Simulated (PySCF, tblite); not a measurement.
**C5H10BrFSi2: geometry, infrared bands and NMR shifts**

Wanted: the infrared bands and NMR shifts of C5H10BrFSi2 (`C=C[Si@@H]1C[C@H](F)C[Si@@H]1Br`), by calculation.

Computed with tblite 0.8.0 and PySCF 2.14.0, with density-fitted response routines of our own, on a single molecule in the gas phase. Atoms are numbered from 0 throughout.

## (1) The molecule as given

19 atoms, charge 0, multiplicity 1; geometry from: force field or distance geometry start.

Bonds of the start (Å): C0–C1 1.34, C1–Si2 1.83, Si2–C3 1.84, C3–C4 1.44, C4–F5 1.40, C4–C6 1.45, C6–Si7 1.85, Si7–Br8 2.24, Si7–Si2 2.25, C0–H9 1.09, C0–H10 1.08, C1–H11 1.07, Si2–H12 1.45, C3–H13 1.12, C3–H14 1.11, C4–H15 1.13, C6–H16 1.12, C6–H17 1.11, Si7–H18 1.45.

## (2) Geometry optimisation with GFN2-xTB

The job: settings as JSON, then the geometry in Å.

```
{"job": {"kind": "relax", "xc": "GFN2-xTB", "basis": "xTB"}, "charge": 0, "multiplicity": 1}
C      3.127500     0.855300    -0.857600
C      2.090700     0.028400    -1.022400
Si     0.831900    -0.063400     0.302200
C     -0.339600    -1.467300     0.100800
C     -1.734000    -1.128100     0.239600
F     -2.407600    -1.517400    -0.921300
C     -2.099000     0.245400     0.533800
Si    -0.797700     1.473300     0.052200
Br    -0.966700     2.203100    -2.057200
H      3.224300     1.492100     0.025400
H      3.871500     0.908900    -1.632400
H      2.063900    -0.570900    -1.913000
H      1.449400     0.035800     1.610300
H     -0.002800    -2.288700     0.788100
H     -0.170500    -1.882800    -0.917800
H     -2.195300    -1.778200     1.039900
H     -3.053200     0.535700     0.023800
H     -2.288300     0.356800     1.626200
H     -0.614400     2.571500     0.986900
```

Run with:

```console
> OMP_NUM_THREADS=1 python probes_run.py task.json out
```

One launch serves the whole session: the jobs run in the order shown.

The program printed:

```text
step      E/eV     max force
  0    -762.94712    3.728
  1    -763.30817    1.075
  2    -763.36020    0.858
  3    -763.42939    0.639
  4    -763.47751    0.509
  5    -763.51576    0.480
  6    -763.54826    0.362
  7    -763.56854    0.360
  8    -763.58101    0.333
  9    -763.59298    0.273
 10    -763.60854    0.278
 11    -763.62133    0.213
 12    -763.62824    0.193
 13    -763.63250    0.201
 14    -763.63661    0.155
 15    -763.64034    0.136
 16    -763.64306    0.112
 17    -763.64479    0.093
 18    -763.64621    0.119
 19    -763.64773    0.111
 20    -763.64908    0.089
 21    -763.65011    0.075
 22    -763.65111    0.077
 23    -763.65247    0.112
 24    -763.65434    0.146
 25    -763.65638    0.127
 26    -763.65799    0.086
 27    -763.65908    0.077
 28    -763.66011    0.093
 29    -763.66166    0.146
 30    -763.66401    0.172
 31    -763.66719    0.158
 32    -763.67099    0.158
 33    -763.67572    0.195
 34    -763.68195    0.228
 35    -763.68964    0.265
 36    -763.69797    0.221
 37    -763.70600    0.236
 38    -763.71388    0.269
 39    -763.72028    0.314
 40    -763.72040    0.499
 41    -763.73479    0.255
 42    -763.74211    0.156
 43    -763.74995    0.196
 44    -763.75507    0.243
 45    -763.76079    0.197
 46    -763.76589    0.133
 47    -763.77096    0.158
 48    -763.77524    0.219
 49    -763.77971    0.167
 50    -763.78415    0.142
 51    -763.78708    0.129
 52    -763.79160    0.145
 53    -763.79513    0.129
 54    -763.79785    0.094
 55    -763.79955    0.087
 56    -763.80113    0.124
 57    -763.80300    0.143
 58    -763.80504    0.106
 59    -763.80696    0.105
 60    -763.80883    0.117
 61    -763.81095    0.164
 62    -763.81392    0.172
 63    -763.81774    0.143
 64    -763.82110    0.132
 65    -763.82376    0.115
 66    -763.82602    0.138
 67    -763.82832    0.109
 68    -763.83091    0.126
 69    -763.83374    0.120
 70    -763.83656    0.129
 71    -763.83908    0.123
 72    -763.84146    0.112
 73    -763.84393    0.116
 74    -763.84727    0.190
 75    -763.85130    0.233
 76    -763.85544    0.195
 77    -763.85837    0.122
 78    -763.86035    0.131
 79    -763.86195    0.102
 80    -763.86395    0.097
 81    -763.86581    0.093
 82    -763.86718    0.074
 83    -763.86834    0.084
 84    -763.86961    0.094
 85    -763.87138    0.114
 86    -763.87353    0.127
 87    -763.87530    0.094
 88    -763.87723    0.100
 89    -763.88004    0.125
 90    -763.88429    0.180
 91    -763.88889    0.173
 92    -763.89197    0.108
 93    -763.89309    0.109
 94    -763.89463    0.070
 95    -763.89570    0.081
 96    -763.89710    0.083
 97    -763.89823    0.073
 98    -763.89947    0.066
 99    -763.90082    0.091
100    -763.90236    0.083
101    -763.90395    0.094
102    -763.90527    0.076
103    -763.90620    0.061
104    -763.90684    0.059
105    -763.90750    0.076
106    -763.90852    0.057
107    -763.90926    0.052
108    -763.90981    0.039
109    -763.91014    0.037
110    -763.91039    0.038
111    -763.91066    0.035
112    -763.91095    0.033
113    -763.91124    0.036
114    -763.91149    0.037
115    -763.91170    0.030
116    -763.91191    0.024
117    -763.91210    0.022
118    -763.91222    0.019
119    -763.91228    0.013
120    -763.91231    0.013
121    -763.91234    0.010
122    -763.91236    0.010
```

Step by step: (not every step is listed)

| step | energy from step 0 (eV) | largest force (eV/Å) |
| --- | --- | --- |
| 0 | 0.0000 | 3.7279 |
| 1 | -0.3610 | 1.0751 |
| 2 | -0.4131 | 0.8576 |
| 3 | -0.4823 | 0.6390 |
| 4 | -0.5304 | 0.5088 |
| 5 | -0.5686 | 0.4801 |
| 6 | -0.6011 | 0.3616 |
| 7 | -0.6214 | 0.3601 |
| 8 | -0.6339 | 0.3327 |
| 18 | -0.6991 | 0.1194 |
| 28 | -0.7130 | 0.0930 |
| 38 | -0.7668 | 0.2695 |
| 48 | -0.8281 | 0.2192 |
| 58 | -0.8579 | 0.1064 |
| 68 | -0.8838 | 0.1256 |
| 78 | -0.9132 | 0.1313 |
| 88 | -0.9301 | 0.0998 |
| 98 | -0.9523 | 0.0661 |
| 108 | -0.9627 | 0.0393 |
| 117 | -0.9650 | 0.0220 |
| 118 | -0.9651 | 0.0187 |
| 119 | -0.9652 | 0.0134 |
| 120 | -0.9652 | 0.0130 |
| 121 | -0.9652 | 0.0102 |
| 122 | -0.9652 | 0.0098 |

Close pairs (by a distance rule), those that changed most:

| bond | before (Å) | after (Å) | change (Å) |
| --- | --- | --- | --- |
| Si2–C3 | 1.840 | 1.922 | +0.082 |
| C3–C4 | 1.442 | 1.524 | +0.082 |
| C4–C6 | 1.451 | 1.525 | +0.073 |
| Si2–Si7 | 2.254 | 2.323 | +0.069 |
| C6–Si7 | 1.853 | 1.916 | +0.064 |
| C1–Si2 | 1.830 | 1.879 | +0.049 |
| C3–H13 | 1.123 | 1.090 | -0.033 |
| C4–H15 | 1.130 | 1.099 | -0.030 |

The next job starts from the end point, and lists it.

## (3) Harmonic vibrations with GFN2-xTB

The job: settings as JSON, then the geometry in Å.

```
{"job": {"kind": "ir", "xc": "GFN2-xTB", "basis": "xTB"}, "charge": 0, "multiplicity": 1}
C      3.176139     0.492391    -1.237467
C      1.915559     0.100135    -1.129131
Si     0.911868     0.175267     0.457281
C     -0.194016    -1.383375     0.658991
C     -1.504488    -1.148643    -0.082506
F     -1.209674    -1.024961    -1.436136
C     -2.215861     0.123812     0.363725
Si    -0.949598     1.562282     0.369182
Br    -1.218513     2.801809    -1.477001
H      3.729469     0.865091    -0.390264
H      3.714102     0.458067    -2.172130
H      1.405523    -0.259992    -2.015262
H      1.759046     0.339710     1.646225
H     -0.421072    -1.563797     1.709405
H      0.277063    -2.285584     0.269879
H     -2.170310    -2.020752    -0.011891
H     -3.069377     0.299552    -0.292476
H     -2.607385    -0.037233     1.368291
H     -1.338280     2.515474     1.408988
```

The program printed:

```text
mode    cm-1     km/mol
  1      35.7      0.82
  2      43.7      0.92
  3      64.4      2.96
  4      81.2      0.31
  5     131.2      6.30
  6     149.7     15.23
  7     156.4      0.75
  8     242.4     10.78
  9     308.7      3.23
 10     338.8      4.12
 11     354.8     25.72
 12     431.4      3.34
 13     468.4      8.28
 14     492.3      0.43
 15     539.7    426.43
 16     573.8     87.11
 17     600.3     58.55
 18     630.2     17.36
 19     671.5    111.34
 20     686.0     29.66
 21     717.8     14.34
 22     759.8    160.98
 23     769.3     60.13
 24     790.5     46.09
 25     900.0     63.13
 26     918.0     14.46
 27     970.9     82.95
 28    1008.8      9.50
 29    1021.5     18.65
 30    1038.4     26.80
 31    1117.7      8.01
 32    1178.9      4.35
 33    1200.7     58.92
 34    1257.2     21.15
 35    1265.1      1.00
 36    1301.5      9.57
 37    1304.3      8.46
 38    1416.2      2.58
 39    1458.9      3.66
 40    1469.4      5.50
 41    1658.1     11.65
 42    2195.1    336.25
 43    2243.9    311.98
 44    2887.5     77.43
 45    2980.0     27.02
 46    2988.7     10.80
 47    2991.7     37.03
 48    3000.7     12.07
 49    3030.8     14.65
 50    3081.2     24.05
 51    3102.2     33.51
```

Which atoms move in the most intense modes:

| cm⁻¹ | km/mol | atoms |
| --- | --- | --- |
| 540 | 426.4 | H18 51 %, H12 32 % |
| 574 | 87.1 | H12 24 %, C4 15 %, H18 13 %, Si2 12 % |
| 672 | 111.3 | H18 48 %, C6 15 % |
| 760 | 161.0 | C6 29 %, H17 19 %, H18 13 % |
| 971 | 83.0 | C4 33 %, H16 15 %, F5 15 %, H14 14 % |
| 2195 | 336.2 | H12 96 % |
| 2244 | 312.0 | H18 96 % |
| 2888 | 77.4 | H15 93 % |

## (4) Nuclear shieldings: PBE0/pcSseg-1

Settings changed since step 3:

```diff
@@ -1,2 +1,2 @@
-{"job": {"kind": "ir", "xc": "GFN2-xTB", "basis": "xTB"}, "charge": 0, "multiplicity": 1}
+{"job": {"kind": "nmr", "xc": "PBE0", "basis": "pcSseg-1"}, "charge": 0, "multiplicity": 1}
 C      3.176139     0.492391    -1.237467
```

With the program's defaults for keys left out, this is: GIAO PBE0/pcSseg-1 NMR shielding, non-relativistic, gas phase.

The program printed:

```text
coarse grid: 76080 points
cycle   1  E = -3448.2880385783  dE = -2.884e-01  |g| = 8.998e-01  |ddm| = 4.136e+00
cycle   2  E = -3448.2573244102  dE =  3.071e-02  |g| = 8.229e-01  |ddm| = 1.157e+00
cycle   3  E = -3448.3688205816  dE = -1.115e-01  |g| = 2.108e-01  |ddm| = 8.058e-01
cycle   4  E = -3448.3751342784  dE = -6.314e-03  |g| = 5.447e-02  |ddm| = 1.638e-01
cycle   5  E = -3448.3756353199  dE = -5.010e-04  |g| = 1.448e-02  |ddm| = 5.308e-02
cycle   6  E = -3448.3756839770  dE = -4.866e-05  |g| = 3.665e-03  |ddm| = 1.437e-02
cycle   7  E = -3448.3756866248  dE = -2.648e-06  |g| = 1.453e-03  |ddm| = 4.035e-03
final grid: 158296 points
cycle   8  E = -3448.3757051851  dE =  7.743e-07  |g| = 2.416e-03  |ddm| = 6.257e-03
cycle   9  E = -3448.3757020673  dE =  3.118e-06  |g| = 4.229e-03  |ddm| = 5.502e-03
cycle  10  E = -3448.3757066824  dE = -4.615e-06  |g| = 1.974e-04  |ddm| = 3.477e-03
cycle  11  E = -3448.3757066920  dE = -9.585e-09  |g| = 3.001e-05  |ddm| = 1.937e-04
cycle  12  E = -3448.3757066921  dE = -1.282e-10  |g| = 1.019e-05  |ddm| = 2.893e-05
converged SCF energy = -3448.3757066921

GIAO shielding tensors (ppm)
atom      isotropic    diamagn.    paramagn.     s11        s22        s33       span
  0 C       42.041     251.697    -209.656    -84.726     48.279    162.572    247.298
  1 C       46.142     260.509    -214.366    -71.999     38.834    171.592    243.591
  2 Si     389.797     881.054    -491.257    356.854    387.182    425.354     68.500
  3 C      159.261     255.370     -96.109    145.969    151.972    179.843     33.874
  4 C       90.151     243.036    -152.885     58.532     75.360    136.561     78.029
  5 F      357.568     478.961    -121.392    332.399    364.239    376.066     43.667
  6 C      153.044     255.710    -102.666    144.982    147.237    166.913     21.931
  7 Si     342.835     877.339    -534.505    269.014    365.116    394.373    125.358
  8 Br    2749.716    3124.635    -374.919   2585.167   2827.071   2836.909    251.742
  9 H       25.450      30.058      -4.607     21.029     24.749     30.573      9.544
 10 H       25.205      27.619      -2.414     21.352     24.529     29.733      8.382
 11 H       25.118      32.576      -7.458     21.568     24.132     29.655      8.087
 12 H       27.275      30.154      -2.879     23.916     25.124     32.786      8.870
 13 H       31.059      32.255      -1.195     26.495     28.167     38.516     12.021
 14 H       29.770      31.765      -1.995     25.619     27.390     36.301     10.682
 15 H       25.884      29.762      -3.878     23.414     23.709     30.530      7.116
 16 H       29.575      29.713      -0.138     25.394     28.291     35.039      9.645
 17 H       30.748      30.801      -0.053     26.009     28.271     37.964     11.956
 18 H       26.043      27.692      -1.649     20.966     24.649     32.513     11.547
```

It took 56 s on 1 thread of Arm Neoverse V1, shared host; peak memory 1.1 GiB.

The references, computed at this level on geometries of the same kind, shield at (ppm): ¹H TMS 31.72, ¹³C TMS 186.9, ²⁹Si TMS 349.2, ¹⁹F CFCl3 170.9, ⁷⁹Br HBr 2622. Their shielding less the atom's gives the shift. The references are single molecules in the gas phase, so shifts against H2O, NH3, PH3, H3PO4 or CFCl3 are not on the usual liquid scales and can be off by tens of ppm.

| atoms | environment | σ (ppm) | δ (ppm) | δ scaled to CDCl3 |
| --- | --- | --- | --- | --- |
| C0 | terminal =CH2 carbon | 42.0 | 144.9 | 139.5 |
| C1 | alkene CH | 46.1 | 140.8 | 135.5 |
| C4 | sp3 CH bonded to F | 90.2 | 96.8 | 92.5 |
| C6 | sp3 CH2 bonded to Si | 153.0 | 33.9 | 31.2 |
| C3 | sp3 CH2 bonded to Si | 159.3 | 27.7 | 25.1 |
| H11 | hydrogen on an alkene CH | 25.12 | 6.60 | 6.33 |
| H10 | hydrogen on a terminal =CH2 carbon | 25.20 | 6.51 | 6.25 |
| H9 | hydrogen on a terminal =CH2 carbon | 25.45 | 6.27 | 6.01 |
| H15 | hydrogen on an sp3 CH bonded to F | 25.88 | 5.83 | 5.60 |
| H18 | hydrogen on a silicon bonded to C, Br, Si, in a 5-membered ring | 26.04 | 5.67 | – |
| H12 | hydrogen on a silicon bonded to 2 C, Si, in a 5-membered ring | 27.28 | 4.44 | – |
| H16 | hydrogen on an sp3 CH2 bonded to Si | 29.57 | 2.14 | 2.13 |
| H14 | hydrogen on an sp3 CH2 bonded to Si | 29.77 | 1.95 | 1.94 |
| H17 | hydrogen on an sp3 CH2 bonded to Si | 30.75 | 0.97 | 1.02 |
| H13 | hydrogen on an sp3 CH2 bonded to Si | 31.06 | 0.66 | 0.73 |
| Si7 | silicon bonded to C, Br, Si, H, in a 5-membered ring | 342.8 | 6.3 | – |
| Si2 | silicon bonded to 2 C, Si, H, in a 5-membered ring | 389.8 | -40.6 | – |
| F5 | fluorine on an sp3 carbon | 357.6 | -186.6 | – |
| Br8 | bromine bonded to Si | 2750 | -128 | – |

The scaled column applies a straight-line fit of computed shieldings to shifts measured in CDCl3, with any fitted terms for Cl, Br or S neighbours, and one for carbons that bear F (root-mean-square error 0.16 ppm for H, 1.9 ppm for C).

The run also stored atomic charges by several schemes (e):

| atoms | Mulliken | IAO | Hirshfeld | ESP fit |
| --- | --- | --- | --- | --- |
| C0 | -0.14 | -0.27 | -0.08 | -0.34 |
| C1 | -0.46 | -0.41 | -0.14 | -0.36 |
| Si2 | 0.51 | 0.61 | 0.27 | 0.55 |
| C3 | -0.50 | -0.55 | -0.17 | -0.48 |
| C4 | 0.11 | 0.19 | 0.06 | 0.35 |
| F5 | -0.33 | -0.34 | -0.10 | -0.27 |
| C6 | -0.49 | -0.56 | -0.17 | -0.26 |
| Si7 | 0.63 | 0.55 | 0.25 | -0.01 |
| Br8 | -0.38 | -0.26 | -0.13 | -0.14 |

Mayer bond orders: C0–C1 1.98, C1–Si2 0.92, Si2–C3 0.86, C3–C4 1.03, C4–F5 0.86, C4–C6 1.02, C6–Si7 0.87, Si7–Br8 0.92, Si7–Si2 0.92.

Ring of atoms Si2, C3, C4, C6, Si7: NICS(0) -2.6, NICS(1) -3.4, NICS(1)zz -1.9 ppm (means of both faces).

## (5) Results

| quantity | value |
| --- | --- |
| strongest single infrared mode (GFN2-xTB) | 540 cm⁻¹, 426 km/mol |
| zero-point energy (GFN2-xTB) | 84.4 kcal/mol |
| ¹³C shifts against TMS (PBE0/pcSseg-1) | 144.9, 140.8, 96.8, 33.9, 27.7 ppm |
| ¹H shifts against TMS (PBE0/pcSseg-1) | 6.60, 6.51, 6.27, 5.83, 5.67, 4.44, 2.14, 1.95, 0.97, 0.66 ppm |
| ²⁹Si shifts against TMS (PBE0/pcSseg-1) | 6.3, -40.6 ppm |
| ¹⁹F shifts against CFCl3 (PBE0/pcSseg-1) | -186.6 ppm |
| ⁷⁹Br shifts against HBr (PBE0/pcSseg-1) | -128 ppm |

What this shows: Relaxing lowered the energy by 0.965 eV in 122 steps; the close pair that moved most is Si2–C3, from 1.840 to 1.922 Å. No mode is imaginary among the 51: a minimum at this level. The strongest single mode, at 540 cm⁻¹, moves mainly H18 and H12. GFN2-xTB is a fitted tight-binding method: band positions and strengths are rough. Its intensities can rank the bands wrongly. C0 (terminal =CH2 carbon) lies farthest downfield among carbon, at 144.9 ppm; as expected for a trigonal carbon in a double bond. H11 (hydrogen on an alkene CH) lies farthest downfield among hydrogen, at 6.60 ppm; a vinylic proton, deshielded by the sp2 carbon and the C=C anisotropy. Spin-orbit coupling is left out, which matters for shieldings and couplings at and beside the heavy atoms.
